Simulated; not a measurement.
# LiNiH2: one candidate structure, part 3 of 4

Where does LiNiH2 go from the start given, KCuO2 type (Cmcm, No. 63)?

DFT PBE, scalar-relativistic, plane waves, PAW. Earlier steps stand in the parts before.

## 4. The relaxation

Contents of input.yaml:

```yaml
crystal:
  lattice:
    - [1.5673159291, -4.5313986992, 0.0]
    - [1.5673159291, 4.5313986992, 0.0]
    - [0.0, 0.0, 4.8295530249]
  atoms:
    - { symbol: Li, position: [0.6989836304, 0.3010163696, 0.75] }
    - { symbol: Li, position: [0.3010163696, 0.6989836304, 0.25] }
    - { symbol: Ni, position: [0.9876219008, 0.0123780992, 0.75] }
    - { symbol: Ni, position: [0.0123780992, 0.9876219008, 0.25] }
    - { symbol: H, position: [0.8799041548, 0.1200958452, 0.4853866887] }
    - { symbol: H, position: [0.1200958452, 0.8799041548, 0.9853866887] }
    - { symbol: H, position: [0.1200958452, 0.8799041548, 0.5146133113] }
    - { symbol: H, position: [0.8799041548, 0.1200958452, 0.0146133113] }
basis:
  ecutwfc: 420
kpoints:
  mp_grid: { grid: [12, 12, 8] }
hamiltonian:
  xc: pbe
scf:
  occupations: { method: gaussian, width: 0.1 }
output:
  forces: true
  stress: true
  eigenvalues: true
relax:
  adjacent_minimum: "off"
  f_tol: 0.01
  max_steps: 80
  cell: { stress_tol: 0.05 }
```

On the command line:

```sh
$ dft run input.yaml --threads 1 --pin off --max-ram 2560MiB --backend cpu --events-out ev --progress --plain --runs-dir out
```

What it wrote:

```text
Warning: RAYON_NUM_THREADS=1 ignored (pool sized by the plan → 1); use --threads N
Engine: dft, aarch64-unknown-linux-gnu
Pseudopotentials: kind: paw
Pseudopotential: Li, paw, valence charge 3, recommended cutoff 420 eV (normal), Li.paw
Pseudopotential: Ni, paw, valence charge 18, recommended cutoff 420 eV (normal), Ni.paw
Pseudopotential: H, paw, valence charge 1, recommended cutoff 420 eV (normal), H.paw
Functional definition: PBE
  parameter kappa = 0.804
  parameter beta = 0.06672455060314922
  exchange = pbe_x(kappa = kappa, mu = beta*pi^2/3)
  correlation = pbe_c(beta = beta)
Crystal: 8 atoms, lattice volume = 68.600 Å³
Basis set: ecut = 420 eV, 1327 PW (Γ), exchange–correlation on 72×72×72 points (8 copies of the dense FFT grid, shifted against one another)
Bands: 31, of which v1, the nominal top of the filled ones, is band 23 counted from 1 (22 counted from 0)
Symmetry: 8 space group operations
Space group: Cmcm (ITA 63), of the structure as read, at distance tolerance 4.1e-5 Å
k-points: 215 of 1152
Non-local potential: Li, projectors of the file, l = 0: 3, l = 1: 2, l = 2: 1
Non-local potential: Ni, projectors of the file, l = 0: 3, l = 1: 2, l = 2: 3, l = 3: 1
Non-local potential: H, projectors of the file, l = 0: 2, l = 1: 1
PAW form: soft (Blöchl's): semilocal exchange-correlation on the pseudo side does not see the compensation charge
PAW one-centre angular grid: Li, 110 points (default); XC on 64 Gauss nodes
PAW one-centre angular grid: Ni, 590 points (default); XC on 64 Gauss nodes
PAW one-centre angular grid: H, 110 points (default); XC on 64 Gauss nodes
Initial density: superposition of atomic densities (neutral atoms: chi_scale 0, normalization atom), corrected by the library's trained network
Initial wavefunctions: pseudopotential atomic-orbital guess
Functional: x = pbe(κ = 0.804, μ = 0.2195149727645171), c = pbe(β = 0.06672455060314922)
SCF iter   1: F=—  HF=-12153.788999 eV  |F-HF|=—  |Δ(HF+E_count)|=         —  Δρ=1.14e-2  dr2=4.43e-2  ethr=1.77e-3  ⟨swp⟩=5.5  Hψ=27473  notcnv=0  defer=182
preconditioner: auto → Kerker (q_TF=auto, 2.552 Å⁻¹)  [metal: Δε(μ)=0.017 eV  Ē_g=8.349 eV  σ=0.100 eV  W_gap=0.09  n_scr=20 (ndim 8)  ℏωp=22.9 eV  f_vac=0.001  D(μ)=1.86/eV (n_scr^D=12)]
SCF iter   2: F=—  HF=-12153.781821 eV  |F-HF|=—  |Δ(HF+E_count)|=   7.18e-3  Δρ=3.65e-3  dr2=7.93e-3  ethr=9.63e-5  ⟨swp⟩=1.1  Hψ=8428  notcnv=0  defer=216
SCF iter   3: F=—  HF=-12153.780456 eV  |F-HF|=—  |Δ(HF+E_count)|=   1.37e-3  Δρ=1.31e-3  dr2=2.18e-3  ethr=1.72e-5  ⟨swp⟩=1.1  Hψ=6139  notcnv=0  defer=216
SCF iter   4: F=—  HF=-12153.780151 eV  |F-HF|=—  |Δ(HF+E_count)|=   3.04e-4  Δρ=5.59e-4  dr2=3.52e-4  ethr=4.73e-6  ⟨swp⟩=1.7  Hψ=7909  notcnv=0  defer=216
SCF iter   5: F=—  HF=-12153.780082 eV  |F-HF|=—  |Δ(HF+E_count)|=   6.98e-5  Δρ=1.97e-4  dr2=5.22e-5  ethr=7.65e-7  ⟨swp⟩=2.2  Hψ=8682  notcnv=0  defer=216
SCF iter   6: F=—  HF=-12153.780090 eV  |F-HF|=—  |Δ(HF+E_count)|=   8.19e-6  Δρ=9.43e-5  dr2=6.26e-6  ethr=1.14e-7  ⟨swp⟩=2.2  Hψ=8467  notcnv=0  defer=216
SCF iter   7: F=—  HF=-12153.780089 eV  |F-HF|=—  |Δ(HF+E_count)|=   3.60e-7  Δρ=1.84e-5  dr2=1.96e-7  ethr=1.36e-8  ⟨swp⟩=2.1  Hψ=7801  notcnv=0  defer=216
SCF iter   8: F=-12153.780089 eV  HF=-12153.780089 eV  |F-HF|=3.20e-9  |Δ(HF+E_count)|=   9.57e-9  Δρ=6.92e-6  dr2=2.27e-8  ethr=2.17e-10  ⟨swp⟩=8.6  Hψ=30301  notcnv=0
SCF 1 converged in 8 iterations: F = -12153.780089 eV  dr2 = 2.27e-8
relax step   1: F+E_penalty+E_count = -12153.78008941 eV  Δ(F+E_penalty+E_count) = +0.000e0 eV  max|allowed force component| = 4.652e-2 eV/Å  Δτ_max = 0.0000 Å  P = -0.030 GPa  Ω = 68.600 Å³  (8 SCF iters, dr2 threshold 1.00e-7 eV, accepted)
Crystal: 8 atoms, lattice volume = 68.343 Å³
Basis set: ecut = 420 eV, 1335 PW (Γ), exchange–correlation on 72×72×72 points (8 copies of the dense FFT grid, shifted against one another)
Initial density: handed on by an earlier stage of this run
Initial wavefunctions: those handed on with the density
iter 1 solved again at ethr=1.92e-6 eV; its pass at ethr=3.10e-3 eV (dr2=8.83e-4 eV) is discarded
SCF iter   1: F=—  HF=-12153.781440 eV  |F-HF|=—  |Δ(HF+E_count)|=         —  Δρ=1.13e-3  dr2=6.19e-4  ethr=1.92e-6  ⟨swp⟩=2.0  Hψ=31111  notcnv=0
preconditioner: auto → Kerker (q_TF=auto, 2.554 Å⁻¹)  [metal: Δε(μ)=0.014 eV  Ē_g=8.309 eV  σ=0.100 eV  W_gap=0.08  n_scr=20 (ndim 8)  ℏωp=22.9 eV  f_vac=0.000  D(μ)=2.24/eV (n_scr^D=12)]
SCF iter   2: F=—  HF=-12153.781400 eV  |F-HF|=—  |Δ(HF+E_count)|=   4.05e-5  Δρ=3.30e-4  dr2=9.26e-5  ethr=1.35e-6  ⟨swp⟩=1.0  Hψ=6666  notcnv=0
SCF iter   3: F=—  HF=-12153.781401 eV  |F-HF|=—  |Δ(HF+E_count)|=   8.26e-7  Δρ=1.86e-4  dr2=3.31e-5  ethr=2.01e-7  ⟨swp⟩=1.9  Hψ=8672  notcnv=0
SCF iter   4: F=—  HF=-12153.781397 eV  |F-HF|=—  |Δ(HF+E_count)|=   3.92e-6  Δρ=5.93e-5  dr2=4.07e-6  ethr=7.20e-8  ⟨swp⟩=1.5  Hψ=7304  notcnv=0
iter 5 did not close the SCF: its close was put off for the readings that it lacked (scf_convergence_deferred on its scf_iter line)
SCF iter   5: F=-12153.781396 eV  HF=-12153.781396 eV  |F-HF|=6.73e-8  |Δ(HF+E_count)|=   1.02e-6  Δρ=1.71e-5  dr2=2.82e-7  ethr=8.85e-9  ⟨swp⟩=2.1  Hψ=9289  notcnv=0
SCF iter   6: F=-12153.781396 eV  HF=-12153.781396 eV  |F-HF|=1.27e-8  |Δ(HF+E_count)|=   6.73e-9  Δρ=6.43e-6  dr2=3.89e-8  ethr=6.14e-10  ⟨swp⟩=3.0  Hψ=24387  notcnv=0
SCF 2 converged in 6 iterations: F = -12153.781396 eV  dr2 = 3.89e-8
relax step   2: F+E_penalty+E_count = -12153.78139575 eV  Δ(F+E_penalty+E_count) = -1.306e-3 eV  max|allowed force component| = 3.847e-2 eV/Å  Δτ_max = 0.0050 Å  P = +0.002 GPa  Ω = 68.343 Å³  energy of the carried Pulay correction = +2.266e-4 eV  (6 SCF iters, dr2 threshold 3.15e-7 eV, accepted)
Crystal: 8 atoms, lattice volume = 67.127 Å³
Basis set: ecut = 420 eV, 1287 PW (Γ), exchange–correlation on 72×72×72 points (8 copies of the dense FFT grid, shifted against one another)
iter 1 solved again at ethr=3.51e-5 eV; its pass at ethr=3.10e-3 eV (dr2=1.61e-2 eV) is discarded
SCF iter   1: F=—  HF=-12153.786048 eV  |F-HF|=—  |Δ(HF+E_count)|=         —  Δρ=5.74e-3  dr2=1.68e-2  ethr=3.51e-5  ⟨swp⟩=2.0  Hψ=38358  notcnv=0
preconditioner: auto → Kerker (q_TF=auto, 2.562 Å⁻¹)  [metal: Δε(μ)=0.004 eV  Ē_g=8.339 eV  σ=0.100 eV  W_gap=0.02  n_scr=20 (ndim 8)  ℏωp=23.1 eV  f_vac=0.000  D(μ)=2.53/eV (n_scr^D=22)]
SCF iter   2: F=—  HF=-12153.784779 eV  |F-HF|=—  |Δ(HF+E_count)|=   1.27e-3  Δρ=1.86e-3  dr2=3.17e-3  ethr=3.51e-5  ⟨swp⟩=1.0  Hψ=6665  notcnv=0
SCF iter   3: F=—  HF=-12153.784450 eV  |F-HF|=—  |Δ(HF+E_count)|=   3.29e-4  Δρ=6.38e-4  dr2=7.00e-4  ethr=6.90e-6  ⟨swp⟩=1.0  Hψ=6668  notcnv=0
SCF iter   4: F=—  HF=-12153.784346 eV  |F-HF|=—  |Δ(HF+E_count)|=   1.04e-4  Δρ=2.73e-4  dr2=8.22e-5  ethr=1.52e-6  ⟨swp⟩=1.9  Hψ=7962  notcnv=0
SCF iter   5: F=—  HF=-12153.784340 eV  |F-HF|=—  |Δ(HF+E_count)|=   5.42e-6  Δρ=1.00e-4  dr2=8.83e-6  ethr=1.79e-7  ⟨swp⟩=2.2  Hψ=9076  notcnv=0
SCF iter   6: F=—  HF=-12153.784340 eV  |F-HF|=—  |Δ(HF+E_count)|=   7.33e-8  Δρ=2.80e-5  dr2=5.21e-7  ethr=1.92e-8  ⟨swp⟩=2.3  Hψ=9325  notcnv=0
SCF iter   7: F=-12153.784340 eV  HF=-12153.784340 eV  |F-HF|=7.21e-9  |Δ(HF+E_count)|=   6.24e-8  Δρ=1.00e-5  dr2=3.98e-8  ethr=4.35e-10  ⟨swp⟩=7.1  Hψ=34606  notcnv=0
SCF 3 converged in 7 iterations: F = -12153.784340 eV  dr2 = 3.98e-8
relax step   3: F+E_penalty+E_count = -12153.78434031 eV  Δ(F+E_penalty+E_count) = -2.945e-3 eV  max|allowed force component| = 1.233e-2 eV/Å  Δτ_max = 0.0240 Å  P = +0.095 GPa  Ω = 67.127 Å³  energy of the carried Pulay correction = +1.307e-3 eV  (7 SCF iters, dr2 threshold 2.00e-7 eV, accepted)
Crystal: 8 atoms, lattice volume = 67.150 Å³
Basis set: ecut = 420 eV, 1291 PW (Γ), exchange–correlation on 72×72×72 points (8 copies of the dense FFT grid, shifted against one another)
iter 1 solved again at ethr=2.19e-7 eV; its pass at ethr=3.10e-3 eV (dr2=1.01e-4 eV) is discarded
SCF iter   1: F=—  HF=-12153.784270 eV  |F-HF|=—  |Δ(HF+E_count)|=         —  Δρ=8.47e-4  dr2=1.01e-4  ethr=2.19e-7  ⟨swp⟩=3.2  Hψ=35125  notcnv=0
preconditioner: auto → Kerker (q_TF=auto, 2.562 Å⁻¹)  [metal: Δε(μ)=0.009 eV  Ē_g=8.375 eV  σ=0.100 eV  W_gap=0.05  n_scr=20 (ndim 8)  ℏωp=23.1 eV  f_vac=0.000  D(μ)=2.42/eV (n_scr^D=20)]
SCF iter   2: F=—  HF=-12153.784294 eV  |F-HF|=—  |Δ(HF+E_count)|=   2.37e-5  Δρ=4.43e-4  dr2=3.52e-5  ethr=2.19e-7  ⟨swp⟩=1.0  Hψ=6665  notcnv=0
SCF iter   3: F=—  HF=-12153.784309 eV  |F-HF|=—  |Δ(HF+E_count)|=   1.51e-5  Δρ=4.44e-5  dr2=1.10e-6  ethr=7.66e-8  ⟨swp⟩=2.8  Hψ=11777  notcnv=0
SCF iter   4: F=—  HF=-12153.784307 eV  |F-HF|=—  |Δ(HF+E_count)|=   1.52e-6  Δρ=2.19e-5  dr2=2.75e-7  ethr=2.40e-9  ⟨swp⟩=2.5  Hψ=10562  notcnv=0
SCF iter   5: F=—  HF=-12153.784307 eV  |F-HF|=—  |Δ(HF+E_count)|=   2.86e-8  Δρ=6.31e-6  dr2=4.07e-8  ethr=5.97e-10  ⟨swp⟩=2.5  Hψ=10777  notcnv=0
SCF iter   6: F=-12153.784307 eV  HF=-12153.784307 eV  |F-HF|=2.67e-9  |Δ(HF+E_count)|=  8.33e-10  Δρ=2.26e-6  dr2=4.80e-9  ethr=5.43e-11  ⟨swp⟩=4.4  Hψ=23375  notcnv=0
SCF 4 converged in 6 iterations: F = -12153.784307 eV  dr2 = 4.80e-9
relax step   4: F+E_penalty+E_count = -12153.78430721 eV  Δ(F+E_penalty+E_count) = +3.310e-5 eV  max|allowed force component| = 1.701e-2 eV/Å  Δτ_max = 0.0071 Å  P = +0.003 GPa  Ω = 67.150 Å³  energy of the carried Pulay correction = +1.286e-3 eV  (6 SCF iters, dr2 threshold 2.50e-8 eV, rejected (line search))
Crystal: 8 atoms, lattice volume = 67.198 Å³
iter 1 solved again at ethr=1.63e-7 eV; its pass at ethr=3.10e-3 eV (dr2=7.48e-5 eV) is discarded
SCF iter   1: F=—  HF=-12153.784368 eV  |F-HF|=—  |Δ(HF+E_count)|=         —  Δρ=5.57e-4  dr2=6.60e-5  ethr=1.63e-7  ⟨swp⟩=3.3  Hψ=35829  notcnv=0
preconditioner: auto → Kerker (q_TF=auto, 2.561 Å⁻¹)  [metal: Δε(μ)=0.011 eV  Ē_g=8.371 eV  σ=0.100 eV  W_gap=0.06  n_scr=20 (ndim 8)  ℏωp=23.1 eV  f_vac=0.000  D(μ)=2.41/eV (n_scr^D=20)]
SCF iter   2: F=—  HF=-12153.784380 eV  |F-HF|=—  |Δ(HF+E_count)|=   1.24e-5  Δρ=2.79e-4  dr2=2.18e-5  ethr=1.43e-7  ⟨swp⟩=1.0  Hψ=6665  notcnv=0
SCF iter   3: F=—  HF=-12153.784377 eV  |F-HF|=—  |Δ(HF+E_count)|=   2.64e-6  Δρ=5.58e-5  dr2=1.96e-6  ethr=4.75e-8  ⟨swp⟩=2.6  Hψ=10784  notcnv=0
SCF iter   4: F=—  HF=-12153.784378 eV  |F-HF|=—  |Δ(HF+E_count)|=   1.14e-6  Δρ=2.30e-5  dr2=4.33e-7  ethr=4.27e-9  ⟨swp⟩=2.1  Hψ=9150  notcnv=0
SCF iter   5: F=—  HF=-12153.784378 eV  |F-HF|=—  |Δ(HF+E_count)|=   4.02e-8  Δρ=5.58e-6  dr2=4.55e-8  ethr=9.41e-10  ⟨swp⟩=1.1  Hψ=6774  notcnv=0
SCF iter   6: F=—  HF=-12153.784378 eV  |F-HF|=—  |Δ(HF+E_count)|=   2.57e-9  Δρ=1.87e-6  dr2=3.81e-9  ethr=9.89e-11  ⟨swp⟩=2.4  Hψ=10503  notcnv=0
SCF iter   7: F=—  HF=-12153.784378 eV  |F-HF|=—  |Δ(HF+E_count)|=  5.09e-11  Δρ=7.44e-7  dr2=4.09e-10  ethr=8.28e-12  ⟨swp⟩=2.2  Hψ=10000  notcnv=0
SCF iter   8: F=—  HF=-12153.784378 eV  |F-HF|=—  |Δ(HF+E_count)|=  2.00e-11  Δρ=4.59e-7  dr2=1.47e-10  ethr=1.00e-12  ⟨swp⟩=5.0  Hψ=26937  notcnv=0
SCF iter   9: F=-12153.784378 eV  HF=-12153.784378 eV  |F-HF|=3.64e-12  |Δ(HF+E_count)|=  9.09e-12  Δρ=1.10e-7  dr2=6.43e-12  ethr=1.00e-12  ⟨swp⟩=4.0  Hψ=22292  notcnv=0
SCF 5 converged in 9 iterations: F = -12153.784378 eV  dr2 = 6.43e-12
relax step   5: F+E_penalty+E_count = -12153.78437839 eV  Δ(F+E_penalty+E_count) = -3.808e-5 eV  max|allowed force component| = 8.836e-3 eV/Å  Δτ_max = 0.0020 Å  P = +0.014 GPa  Ω = 67.198 Å³  energy of the carried Pulay correction = +1.244e-3 eV  (9 SCF iters, accepted)
Crystal: 8 atoms, lattice volume = 67.282 Å³
iter 1 solved again at ethr=3.08e-7 eV; its pass at ethr=3.10e-3 eV (dr2=1.42e-4 eV) is discarded
SCF iter   1: F=—  HF=-12153.784342 eV  |F-HF|=—  |Δ(HF+E_count)|=         —  Δρ=5.53e-4  dr2=9.68e-5  ethr=3.08e-7  ⟨swp⟩=2.0  Hψ=31752  notcnv=0
preconditioner: auto → Kerker (q_TF=auto, 2.561 Å⁻¹)  [metal: Δε(μ)=0.004 eV  Ē_g=8.371 eV  σ=0.100 eV  W_gap=0.02  n_scr=20 (ndim 8)  ℏωp=23.1 eV  f_vac=0.000  D(μ)=2.40/eV (n_scr^D=20)]
SCF iter   2: F=—  HF=-12153.784353 eV  |F-HF|=—  |Δ(HF+E_count)|=   1.11e-5  Δρ=2.26e-4  dr2=1.81e-5  ethr=2.10e-7  ⟨swp⟩=1.0  Hψ=6665  notcnv=0
SCF iter   3: F=—  HF=-12153.784352 eV  |F-HF|=—  |Δ(HF+E_count)|=   1.62e-6  Δρ=7.22e-5  dr2=4.35e-6  ethr=3.93e-8  ⟨swp⟩=2.1  Hψ=10994  notcnv=0
SCF iter   4: F=—  HF=-12153.784353 eV  |F-HF|=—  |Δ(HF+E_count)|=   1.29e-6  Δρ=2.28e-5  dr2=6.06e-7  ethr=9.46e-9  ⟨swp⟩=1.0  Hψ=6807  notcnv=0
SCF iter   5: F=—  HF=-12153.784353 eV  |F-HF|=—  |Δ(HF+E_count)|=   1.23e-7  Δρ=6.06e-6  dr2=4.00e-8  ethr=1.32e-9  ⟨swp⟩=2.2  Hψ=8564  notcnv=0
SCF iter   6: F=—  HF=-12153.784353 eV  |F-HF|=—  |Δ(HF+E_count)|=   1.90e-9  Δρ=3.14e-6  dr2=7.82e-9  ethr=1.69e-11  ⟨swp⟩=5.0  Hψ=25582  notcnv=0
SCF iter   7: F=-12153.784353 eV  HF=-12153.784353 eV  |F-HF|=2.73e-10  |Δ(HF+E_count)|=  3.38e-10  Δρ=9.06e-7  dr2=3.45e-10  ethr=1.69e-11  ⟨swp⟩=4.0  Hψ=22224  notcnv=0
SCF 6 converged in 7 iterations: F = -12153.784353 eV  dr2 = 3.45e-10
relax step   6: F+E_penalty+E_count = -12153.78435299 eV  Δ(F+E_penalty+E_count) = +2.540e-5 eV  max|allowed force component| = 7.950e-4 eV/Å  Δτ_max = 0.0028 Å  P = +0.008 GPa  Ω = 67.282 Å³  energy of the carried Pulay correction = +1.168e-3 eV  (7 SCF iters, dr2 threshold 7.78e-9 eV, accepted)
Initial wavefunctions: pseudopotential atomic-orbital guess (no wavefunctions were taken with the density)
iter 1 solved again at ethr=1.26e-7 eV; its pass at ethr=3.10e-3 eV (dr2=5.79e-5 eV) is discarded
SCF iter   1: F=—  HF=-12153.782989 eV  |F-HF|=—  |Δ(HF+E_count)|=         —  Δρ=2.85e-4  dr2=1.56e-6  ethr=1.26e-7  ⟨swp⟩=3.0  Hψ=43867  notcnv=0
preconditioner: auto → Kerker (q_TF=auto, 2.561 Å⁻¹)  [metal: Δε(μ)=0.009 eV  Ē_g=8.368 eV  σ=0.100 eV  W_gap=0.05  n_scr=20 (ndim 8)  ℏωp=23.1 eV  f_vac=0.000  D(μ)=2.40/eV (n_scr^D=20)]
SCF iter   2: F=—  HF=-12153.783364 eV  |F-HF|=—  |Δ(HF+E_count)|=   3.75e-4  Δρ=1.46e-4  dr2=5.15e-7  ethr=3.40e-9  ⟨swp⟩=2.0  Hψ=9856  notcnv=0
SCF iter   3: F=—  HF=-12153.783485 eV  |F-HF|=—  |Δ(HF+E_count)|=   1.21e-4  Δρ=2.94e-5  dr2=2.15e-8  ethr=1.12e-9  ⟨swp⟩=2.0  Hψ=9048  notcnv=0
SCF iter   4: F=—  HF=-12153.783490 eV  |F-HF|=—  |Δ(HF+E_count)|=   4.91e-6  Δρ=1.03e-6  dr2=9.84e-10  ethr=4.67e-11  ⟨swp⟩=2.0  Hψ=10452  notcnv=0
SCF iter   5: F=—  HF=-12153.783490 eV  |F-HF|=—  |Δ(HF+E_count)|=  3.73e-10  Δρ=5.48e-7  dr2=2.43e-10  ethr=2.14e-12  ⟨swp⟩=2.3  Hψ=11155  notcnv=0
SCF iter   6: F=—  HF=-12153.783490 eV  |F-HF|=—  |Δ(HF+E_count)|=  5.40e-10  Δρ=3.06e-7  dr2=1.04e-10  ethr=1.00e-12  ⟨swp⟩=4.0  Hψ=21831  notcnv=0
SCF iter   7: F=-12153.783490 eV  HF=-12153.783490 eV  |F-HF|=3.64e-11  |Δ(HF+E_count)|=  3.64e-12  Δρ=2.17e-7  dr2=3.54e-11  ethr=1.00e-12  ⟨swp⟩=3.6  Hψ=17875  notcnv=0
SCF 7 converged in 7 iterations: F = -12153.783490 eV  dr2 = 3.54e-11
relax step   7: F+E_penalty+E_count = -12153.78348974 eV  Δ(F+E_penalty+E_count) = +8.633e-4 eV  max|allowed force component| = 7.597e-4 eV/Å  Δτ_max = 0.0000 Å  P = +0.003 GPa  Ω = 67.282 Å³  stress off target by 2.02e-2 GPa  SCF on the basis re-selected at this cell (its energy is not comparable with the rows above)  (7 SCF iters)
basis re-selected at this cell: Δ(F+E_penalty+E_count) = +8.633e-4 eV, ΔP = -0.005 GPa vs the last step (what re-selecting the basis moved, of the pressure what is left beyond the Pulay correction that the steps carried, after the strain that the cell walked since its last selection, with what the two solves' SCF thresholds leave and, on support functions, any second-order correction that the steps lacked; it is no measure of the basis error at this ecutwfc). This SCF's stress stands 2.02e-2 GPa from its target on what of the cell is left free (relax.cell.stress_tol is 5.00e-2 GPa) and its largest allowed force component is 7.60e-4 eV/Å (relax.f_tol is 1.00e-2 eV/Å): within both
SCF converged after 7 iterations
Free energy (F): -12153.783490 eV
Harris-Foulkes:  -12153.783490 eV  (|F-HF|=3.64e-11)
Internal energy: -12153.771463 eV  (E = F + TS)
E sigma→0 (E₀):  -12153.777477 eV
Entropy (-TS):   -0.012026 eV (-1.503 meV/atom)
Fermi energy:    6.820810 eV
--- Per-component energies (eV) ---
  E_band       = -1112.018873
  E_kinetic    = 668.740758
  E_local      = -10768.297635  (includes V_loc(G=0)·N_el)
  E_nonlocal   = 1217.229671
  E_hartree    = 4577.853470
  E_xc         = -227.630913
  E_vxc        = -293.640405  (∫ρ·V_xc dr)
  E_paw        = -3310.668529  (= ΣΔE_a)
  E_vpaw       = -1091.755376  (= ΣTr[D̂ρ^β])
  E_aug_tail   = -0.003537  (compensation charges beyond the density's cutoff)
  E_ewald      = -4310.994749
  E_smearing   = -0.012026  (= −TS)
  E_closure    = 0.000000  (closes the sum)
  Σ components = -12153.783490   (vs F -12153.783490, Δ=0.00e0)
--- Forces (eV/Å), atoms counted from 1 ---
  atom   1  Li     0.00000000     0.00046884     0.00000000
  atom   2  Li     0.00000000    -0.00046884     0.00000000
  atom   3  Ni     0.00000000     0.00075970     0.00000000
  atom   4  Ni     0.00000000    -0.00075970     0.00000000
  atom   5  H      0.00000000     0.00034268     0.00053697
  atom   6  H      0.00000000    -0.00034268     0.00053697
  atom   7  H      0.00000000    -0.00034268    -0.00053697
  atom   8  H      0.00000000     0.00034268    -0.00053697
  max |Σ_I F_I| component: 1.08e-19 eV/Å
--- Stress (GPa, compression-positive) ---
       -0.020151       0.000000       0.000000
        0.000000       0.013762       0.000000
        0.000000       0.000000       0.015697
  P = ⅓ Tr σ = 0.0031 GPa (0.031 kbar)
--- Band table (eV; the first three rows and the last of 215) ---
  k-point 0: bands = ["-95.9503", "-95.9342", "-56.6539", "-56.5068", "-56.4981", "-56.4905", "-56.0019", "-55.9878", "-39.2567", "-39.2399", "-2.3368", "1.3773", "1.4835", "1.9682", "3.9487", "4.6432", "5.2002", "5.2352", "5.4727", "5.6661", "5.6682", "5.9812", "6.5148", "9.2345", "9.4669", "10.7842", "12.2672", "12.7031", "15.3455", "16.2129", "16.4202"]
  k-point 1: bands = ["-95.9497", "-95.9348", "-56.6481", "-56.5061", "-56.5049", "-56.4904", "-56.0013", "-55.9883", "-39.2560", "-39.2405", "-2.2427", "1.1981", "1.3956", "1.9554", "4.0168", "4.6734", "5.2617", "5.2740", "5.4393", "5.6829", "5.7572", "5.9665", "6.4592", "9.0591", "9.7095", "10.4602", "12.0339", "13.3527", "15.7504", "16.3499", "16.4975"]
  k-point 2: bands = ["-95.9480", "-95.9365", "-56.6315", "-56.5223", "-56.5041", "-56.4917", "-55.9998", "-55.9898", "-39.2542", "-39.2423", "-1.9643", "0.5501", "1.4502", "1.8864", "4.2110", "4.7602", "5.2773", "5.3575", "5.3856", "5.7260", "5.9231", "6.0214", "6.3082", "8.4870", "10.2183", "10.3480", "11.7091", "14.5519", "16.5964", "16.7244", "16.7320"]
  k-point 214: bands = ["-95.9423", "-95.9423", "-56.5772", "-56.5772", "-56.4978", "-56.4978", "-55.9948", "-55.9948", "-39.2480", "-39.2480", "-0.1747", "-0.1747", "0.5986", "0.5986", "4.8207", "4.8207", "5.1175", "5.1175", "5.7450", "5.7450", "5.9295", "5.9295", "6.0989", "6.0989", "13.4199", "13.4199", "15.5369", "15.5369", "15.9367", "15.9367", "16.0433"]
--- Relaxed structure (6 steps of the walk, 5 accepted, 1 SCFs on fresh bases) ---
  F+E_penalty+E_count = -12153.78348974 eV   max|allowed force component| = 7.597e-4 eV/Å   (the final SCF, on the basis selected at the relaxed cell)
  cell:  # Å, volume = 67.2816 Å³
    - [1.5220922561133128, -4.561860048617062, 0.0]
    - [1.5220922561133128, 4.561860048617062, 0.0]
    - [0.0, 0.0, 4.844884367982411]
  atoms:
    - { symbol: Li, position: [0.7016731546946484, 0.29832684530535153, 0.7499999999999998] }
    - { symbol: Li, position: [0.29832684530535153, 0.7016731546946484, 0.24999999999999997] }
    - { symbol: Ni, position: [0.9868245493938212, 0.01317545060617864, 0.7499999999999998] }
    - { symbol: Ni, position: [0.01317545060617864, 0.9868245493938212, 0.24999999999999997] }
    - { symbol: H, position: [0.8807281318439459, 0.1192718681560539, 0.4855222342636221] }
    - { symbol: H, position: [0.1192718681560539, 0.8807281318439459, 0.985522234263622] }
    - { symbol: H, position: [0.1192718681560539, 0.8807281318439459, 0.5144777657363776] }
    - { symbol: H, position: [0.8807281318439459, 0.1192718681560539, 0.014477765736377754] }
```

Run time: 3.1 min. Hardware: 1 thread of Arm Neoverse V1, shared host; peak memory 0.62 GiB.

The steps of the relaxation:

```
step  energy from step 1 (eV/cell)  largest force component (eV/Å)  pressure (GPa)  volume (Å³)
   1                        0.0000                          0.0465           -0.03        68.60
   2                       -0.0013                          0.0385            0.00        68.34
   3                       -0.0043                          0.0123            0.09        67.13
   4                       -0.0042                          0.0170            0.00        67.15
   5                       -0.0043                          0.0088            0.01        67.20
   6                       -0.0043                          0.0008            0.01        67.28
   7                       -0.0034                          0.0008            0.00        67.28
```

Step 1 is the start. Step 7 repeats the geometry before it on a plane-wave basis chosen anew for that cell, so its energy need not be comparable with the rows above. Step 4 was tried and not accepted.

Lengths and angles in the start's conventional setting:

|  | before | after | change |
| --- | --- | --- | --- |
| a (Å) | 3.135 | 3.044 | -2.9 % |
| b (Å) | 9.063 | 9.124 | +0.7 % |
| c (Å) | 4.830 | 4.845 | +0.3 % |
| volume (Å³/atom) | 8.58 | 8.41 | -1.9 % |
| shortest distance (Å) | 1.608 | 1.606 | -0.1 % |
| space group (0.01 Å) | Cmcm | Cmcm | same |

The run keeps the 8 symmetry operations of the start, so it could not have lowered the symmetry.

[end of part 3 of 4]
